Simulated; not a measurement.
# PtSeO (2H monolayer (Janus) type, one sheet): optics inputs, tried as typed

Which of these optics inputs for PtSeO (2H monolayer (Janus) type, one sheet) end well? Each is run as it stands.

Computed with an electronic-structure code (plane waves, PAW; the settings change from run to run, as each input shows, unless a step's input says otherwise).

## (1) The system as given

It takes space group P3m1 (No. 156, trigonal). The conventional cell has a = 3.907 Å, b = 3.907 Å, c = 29.706 Å, α = 90.00°, β = 90.00°, γ = 120.00°. Around Pt (site symmetry 3m) lie 3 Se at 2.41 Å and 3 O at 2.45 Å. Around O (site symmetry 3m) lie 1 Se at 1.81 Å and 3 Pt at 2.45 Å. Se (site symmetry 3m) has 1 O at 1.81 Å and 3 Pt at 2.41 Å as nearest neighbours.

Structure file:

```
Pt O Se
1.0
     3.90733    0.00000    0.00000
    -1.95367    3.38385    0.00000
     0.00000    0.00000   29.70598
Pt O Se
1 1 1
Direct
  0.33333 0.66667 0.30178
  0.66667 0.33333 0.33402
  0.66667 0.33333 0.27311
```

Cell and atoms come from an earlier r2SCAN relaxation. The cell holds one sheet and vacuum, and is periodic in the plane alone; ε, where given, is a mean over the whole height of the cell, so ε₂ and ε₁ − 1 scale inversely with that height and aren't the sheet's own values. No run includes spin-orbit coupling, which matters for Pt.

For scale, an earlier run with the standard settings (PBE, 6×6×1, gaussian width 0.1 eV, scissors 0 eV) gave ε∞ 4.28 (xx, yy), 1.63 (zz); tallest peak of ε₂: 7.5 at 1.65 eV.

## (2) Input 1

Contents of input.yaml:

```yaml
crystal:
  lattice:
    - [3.9073339289, 0.0, 0.0]
    - [-1.9536669644, 3.3838504435, 0.0]
    - [0.0, 0.0, 29.7059848384]
  atoms:
    - { symbol: Pt, position: [0.3333333333, 0.6666666667, 0.3017785124] }
    - { symbol: O, position: [0.6666666667, 0.3333333333, 0.3340204386] }
    - { symbol: Se, position: [0.6666666667, 0.3333333333, 0.2731088044] }
  periodic: [true, true, false]
kpoints:
  mp_grid: { grid: [12, 12, 1] }
hamiltonian:
  xc: pbe
scf:
  occupations: { method: fixed }
output:
  optics:
    e_range: [0.5, 6]
    de: 0.05
    sigma: 5
    scissors: 0
    scheme: gaussian
    bands: { spectra_wanted_up_to: 6 }
```

The run is started by

```sh
dft run input.yaml --threads 2 --pin off --max-ram 20275MiB --backend cpu --events-out ev --progress --plain --runs-dir out
```

Log:

```text
Engine: dft, x86_64-unknown-linux-gnu
Pseudopotentials: kind: paw
Pseudopotential: Pt, paw, valence charge 18, recommended cutoff 420 eV (normal), Pt.paw
Pseudopotential: O, paw, valence charge 6, recommended cutoff 420 eV (normal), O.paw
Pseudopotential: Se, paw, valence charge 16, recommended cutoff 420 eV (normal), Se.paw
Functional definition: PBE
  parameter kappa = 0.804
  parameter beta = 0.06672455060314922
  exchange = pbe_x(kappa = kappa, mu = beta*pi^2/3)
  correlation = pbe_c(beta = beta)
Crystal: 3 atoms, lattice volume = 392.768 Å³
Basis set: ecut = 420 eV, 7791 PW (Γ)
Bands: 24, of which v1, the nominal top of the filled ones, is band 20 counted from 1 (19 counted from 0)
Symmetry: 6 space group operations
Space group: P3m1 (ITA 156), of the structure as read, at distance tolerance 7.3e-5 Å
k-points: 19 of 144 (time reversal used)
Non-local potential: Pt, projectors of the file, l = 0: 3, l = 1: 2, l = 2: 2, l = 3: 1
Non-local potential: O, projectors of the file, l = 0: 2, l = 1: 2, l = 2: 1
Non-local potential: Se, projectors of the file, l = 0: 2, l = 1: 2, l = 2: 3, l = 3: 1
PAW form: soft (Blöchl's): semilocal exchange-correlation on the pseudo side does not see the compensation charge
PAW one-centre angular grid: Pt, 590 points (default); XC on 64 Gauss nodes
PAW one-centre angular grid: O, 110 points (default); XC on 64 Gauss nodes
PAW one-centre angular grid: Se, 590 points (default); XC on 64 Gauss nodes
Initial density: superposition of atomic densities (neutral atoms: chi_scale 0, normalization atom), corrected by the library's trained network
Initial wavefunctions: pseudopotential atomic-orbital guess
Functional: x = pbe(κ = 0.804, μ = 0.2195149727645171), c = pbe(β = 0.06672455060314922)
SCF iter   1: F=—  HF=-18556.308197 eV  |F-HF|=—  |Δ(HF+E_count)|=         —  Δρ=3.25e-3  dr2=3.82e-2  ethr=1.77e-3  ⟨swp⟩=7.1  Hψ=2272  notcnv=0  defer=38
preconditioner: auto → Resta (q_TF=auto, 1.864 Å⁻¹)  ε∞=1.9  [insulator: Δε(μ)=1.323 eV  Ē_g=9.063 eV  n_scr=22 (ndim 8)  ℏωp=8.8 eV  f_vac=0.831  ε∞_Penn≈1.9  vacuum switching on, ρ_ref=6.0e-3 e/Å³]
SCF iter   2: F=—  HF=-18556.314925 eV  |F-HF|=—  |Δ(HF+E_count)|=   6.73e-3  Δρ=2.05e-3  dr2=2.82e-2  ethr=9.54e-5  ⟨swp⟩=3.3  Hψ=1125  notcnv=0  defer=38
SCF iter   3: F=—  HF=-18556.315739 eV  |F-HF|=—  |Δ(HF+E_count)|=   8.13e-4  Δρ=1.15e-3  dr2=9.89e-3  ethr=7.06e-5  ⟨swp⟩=3.3  Hψ=716  notcnv=0  defer=38
SCF iter   4: F=—  HF=-18556.316963 eV  |F-HF|=—  |Δ(HF+E_count)|=   1.22e-3  Δρ=8.02e-4  dr2=2.80e-3  ethr=2.47e-5  ⟨swp⟩=2.7  Hψ=676  notcnv=0  defer=38
SCF iter   5: F=—  HF=-18556.317083 eV  |F-HF|=—  |Δ(HF+E_count)|=   1.20e-4  Δρ=2.18e-4  dr2=2.13e-4  ethr=7.00e-6  ⟨swp⟩=2.9  Hψ=757  notcnv=0  defer=38
SCF iter   6: F=—  HF=-18556.317263 eV  |F-HF|=—  |Δ(HF+E_count)|=   1.80e-4  Δρ=6.11e-5  dr2=1.67e-5  ethr=5.34e-7  ⟨swp⟩=2.9  Hψ=899  notcnv=0  defer=38
SCF iter   7: F=—  HF=-18556.317270 eV  |F-HF|=—  |Δ(HF+E_count)|=   6.47e-6  Δρ=1.64e-5  dr2=1.38e-6  ethr=4.17e-8  ⟨swp⟩=2.8  Hψ=826  notcnv=0  defer=38
SCF iter   8: F=—  HF=-18556.317252 eV  |F-HF|=—  |Δ(HF+E_count)|=   1.75e-5  Δρ=4.60e-6  dr2=5.89e-8  ethr=3.46e-9  ⟨swp⟩=2.8  Hψ=852  notcnv=0  defer=38
SCF iter   9: F=—  HF=-18556.317252 eV  |F-HF|=—  |Δ(HF+E_count)|=   1.48e-7  Δρ=1.33e-6  dr2=6.59e-9  ethr=1.47e-10  ⟨swp⟩=3.5  Hψ=1028  notcnv=0  defer=38
SCF iter  10: F=—  HF=-18556.317252 eV  |F-HF|=—  |Δ(HF+E_count)|=   1.93e-8  Δρ=3.38e-7  dr2=4.43e-10  ethr=1.65e-11  ⟨swp⟩=3.7  Hψ=1074  notcnv=0  defer=38
SCF iter  11: F=—  HF=-18556.317252 eV  |F-HF|=—  |Δ(HF+E_count)|=   2.95e-9  Δρ=9.03e-8  dr2=3.50e-11  ethr=1.11e-12  ⟨swp⟩=2.8  Hψ=762  notcnv=0  defer=38
SCF iter  12: F=-18556.317252 eV  HF=-18556.317252 eV  |F-HF|=1.46e-11  |Δ(HF+E_count)|=  2.11e-10  Δρ=2.38e-8  dr2=3.57e-12  ethr=1.00e-12  ⟨swp⟩=15.0  Hψ=2157  notcnv=0
SCF 1 converged in 12 iterations: F = -18556.317252 eV  dr2 = 3.57e-12
NSCF: frozen V_eff on 19 k-points
Optics k sum: 0 of 19 k-points
[...]
NSCF: frozen V_eff on 1 k-points
NSCF: frozen V_eff on 1 k-points
NSCF: frozen V_eff on 1 k-points
output.optics: what the bands over the 133 summed would add to eps1, eps2 and the energy-loss function is held between a lower and an upper bound (4 Lanczos steps). eps1, eps2 and their loss function (loss_summed_bands) are given on every row as the summed bands alone make them. Along an axis, on a row where the two bounds hold the loss function to about 1 % of the greater of itself and 0.5 % of |1/eps|, its cell (loss_completed) is given, with the completed eps1 and eps2 that it is formed of (a cell that is left empty reads nan in the table and null in the record). The two bounds hold it so along every axis on all 111 rows up to 6.000 eV. The run works to bound the rows up to 6.000 eV and no higher ones: a peak of the loss function over that energy may be left empty with no warning. To have the run work for it, set output.optics.bands.spectra_wanted_up_to to a higher energy. perfect_screening_sum, loss_f_sum_n_eff and, beside carriers, perfect_screening_limit are those of loss_summed_bands: over the bounded function the two sums would run over rows that are not all bounded, and lack what the bands left out lay past the top of the energy grid. Bounded is said of the bands left out alone, which are those that the basis at basis.ecutwfc holds: it says nothing of that cutoff, of the k-point mesh, of what the sum inside its cells errs by (eps2_relative_error), of the factors of all_electron_strengths, nor of how far the SCF is converged. The bands left out are taken at the k-points, and what their mean over the points' cells stands off that by is in neither bound: the run's estimate of it, which the test of a row counts in, is 0.02 % of |eps| at the most among the values given; where the mean stood off by over 0.5 % the points' spread read 0.1 to 3 times that
SCF converged after 12 iterations
Free energy (F): -18556.317252 eV
Harris-Foulkes:  -18556.317252 eV  (|F-HF|=1.46e-11)
Internal energy: -18556.317252 eV  (E = F + TS)
E sigma→0 (E₀):  -18556.317252 eV
Fermi energy:    -5.188426 eV
--- Per-component energies (eV) ---
  E_band       = -1336.686471
  E_kinetic    = 929.095715
  E_local      = -76468.301302  (includes V_loc(G=0)·N_el)
  E_nonlocal   = -341.422862
  E_hartree    = 37573.263943
  E_xc         = -437.243647
  E_vxc        = -491.699748  (∫ρ·V_xc dr)
  E_paw        = -11526.387759  (= ΣΔE_a)
  E_vpaw       = -110.888126  (= ΣTr[D̂ρ^β])
  E_aug_tail   = 0.001832  (compensation charges beyond the density's cutoff)
  E_ewald      = 31714.676828
  E_smearing   = -0.000000  (= −TS)
  E_closure    = -0.000000  (closes the sum)
  Σ components = -18556.317252   (vs F -18556.317252, Δ=0.00e0)
--- Band table (eV; the first three rows and the last of 19) ---
  k-point 0: bands = ["-103.0504", "-57.3729", "-57.3729", "-57.2758", "-54.6224", "-54.6036", "-54.6036", "-54.5704", "-54.5704", "-24.9160", "-18.5371", "-11.4882", "-11.4882", "-10.8477", "-8.5876", "-8.5876", "-6.8741", "-5.6769", "-5.6769", "-5.4086", "-3.3208", "-3.3208", "-2.5027", "-1.0115"]
  k-point 1: bands = ["-103.0504", "-57.3731", "-57.3730", "-57.2757", "-54.6224", "-54.6037", "-54.6036", "-54.5706", "-54.5705", "-24.9026", "-18.5211", "-11.5520", "-11.4387", "-10.8112", "-8.6302", "-8.5756", "-6.8672", "-5.8917", "-5.6906", "-5.2691", "-3.5412", "-3.4031", "-2.3168", "-0.9183"]
  k-point 2: bands = ["-103.0504", "-57.3736", "-57.3730", "-57.2756", "-54.6225", "-54.6040", "-54.6034", "-54.5713", "-54.5709", "-24.8657", "-18.4759", "-11.7051", "-11.2969", "-10.7147", "-8.7394", "-8.5453", "-6.8841", "-6.2626", "-5.7747", "-5.1998", "-3.8250", "-3.5691", "-1.9208", "-0.6472"]
  k-point 18: bands = ["-103.0503", "-57.3754", "-57.3742", "-57.2751", "-54.6228", "-54.6060", "-54.6026", "-54.5735", "-54.5733", "-24.6911", "-18.2299", "-11.7715", "-10.8462", "-10.2649", "-9.4577", "-8.2719", "-7.4967", "-7.1157", "-6.9147", "-6.8737", "-3.7244", "-2.2833", "-0.0740", "1.5464"]
```

Run time: 96 s. Hardware: 2 threads of AMD EPYC 7R13 (Zen 3), shared host; peak memory 1.5 GiB.

From the head of optics.tsv:

```
# eps_inf(xx yy zz) = 2.313214 2.313214 1.711192
# eps_inf_bands = all
# eps_inf_summed_bands(xx yy zz) = 2.297382 2.297382 1.695615
# eps_inf_completed(xx yy zz) = 2.313214 2.313214 1.711192
# eps2_relative_error = 0.0002
# eps_inf_relative_error = 0.0052
# f_sum_n_eff(xx yy zz) = 20.686403 20.686403 20.945832 of n_electrons = 40.000000
# n_bands = 133
# n_bands_set_by = photon_energy
# valid_up_to_ev = 13.067970
# least_direct_gap_ev = 1.374758e0 at k(fractional) = 0.000000 0.166667 0.000000, k_point = 2, channel = 0, bands = 19 20 (counted from 0)
```

The dielectric function from optics.tsv (yy equals xx), one row in 4:

```csv
E (eV),ε₂ xx,ε₂ zz,ε₁ xx,ε₁ zz
0.50,0.16,0.04,2.28,1.70
0.70,0.22,0.06,2.27,1.69
0.90,0.29,0.07,2.25,1.69
1.10,0.35,0.09,2.23,1.69
1.30,0.40,0.11,2.20,1.69
1.50,0.46,0.12,2.17,1.69
1.70,0.51,0.14,2.14,1.69
1.90,0.56,0.16,2.10,1.69
2.10,0.61,0.17,2.06,1.68
2.30,0.65,0.19,2.01,1.68
2.50,0.69,0.21,1.97,1.67
2.70,0.72,0.23,1.92,1.67
2.90,0.75,0.25,1.88,1.67
3.10,0.78,0.26,1.83,1.66
3.30,0.80,0.28,1.78,1.65
3.50,0.82,0.30,1.73,1.65
3.70,0.83,0.32,1.68,1.64
3.90,0.84,0.34,1.63,1.63
4.10,0.85,0.36,1.58,1.62
4.30,0.85,0.38,1.53,1.61
4.50,0.85,0.39,1.48,1.60
4.70,0.85,0.41,1.44,1.58
4.90,0.85,0.43,1.40,1.57
5.10,0.84,0.45,1.35,1.55
5.30,0.83,0.46,1.31,1.54
5.50,0.82,0.48,1.28,1.52
5.70,0.81,0.49,1.24,1.51
5.90,0.79,0.51,1.21,1.49
```

Tallest peaks of ε₂ (mean of the periodic axes): 0.9 at 4.45 eV.

What is wrong: The run ends without an error, but its result can't be used. A broadening of 5 eV washes out every line. Cure: take about 0.1 eV.

(Part 1 of 2 ends here.)
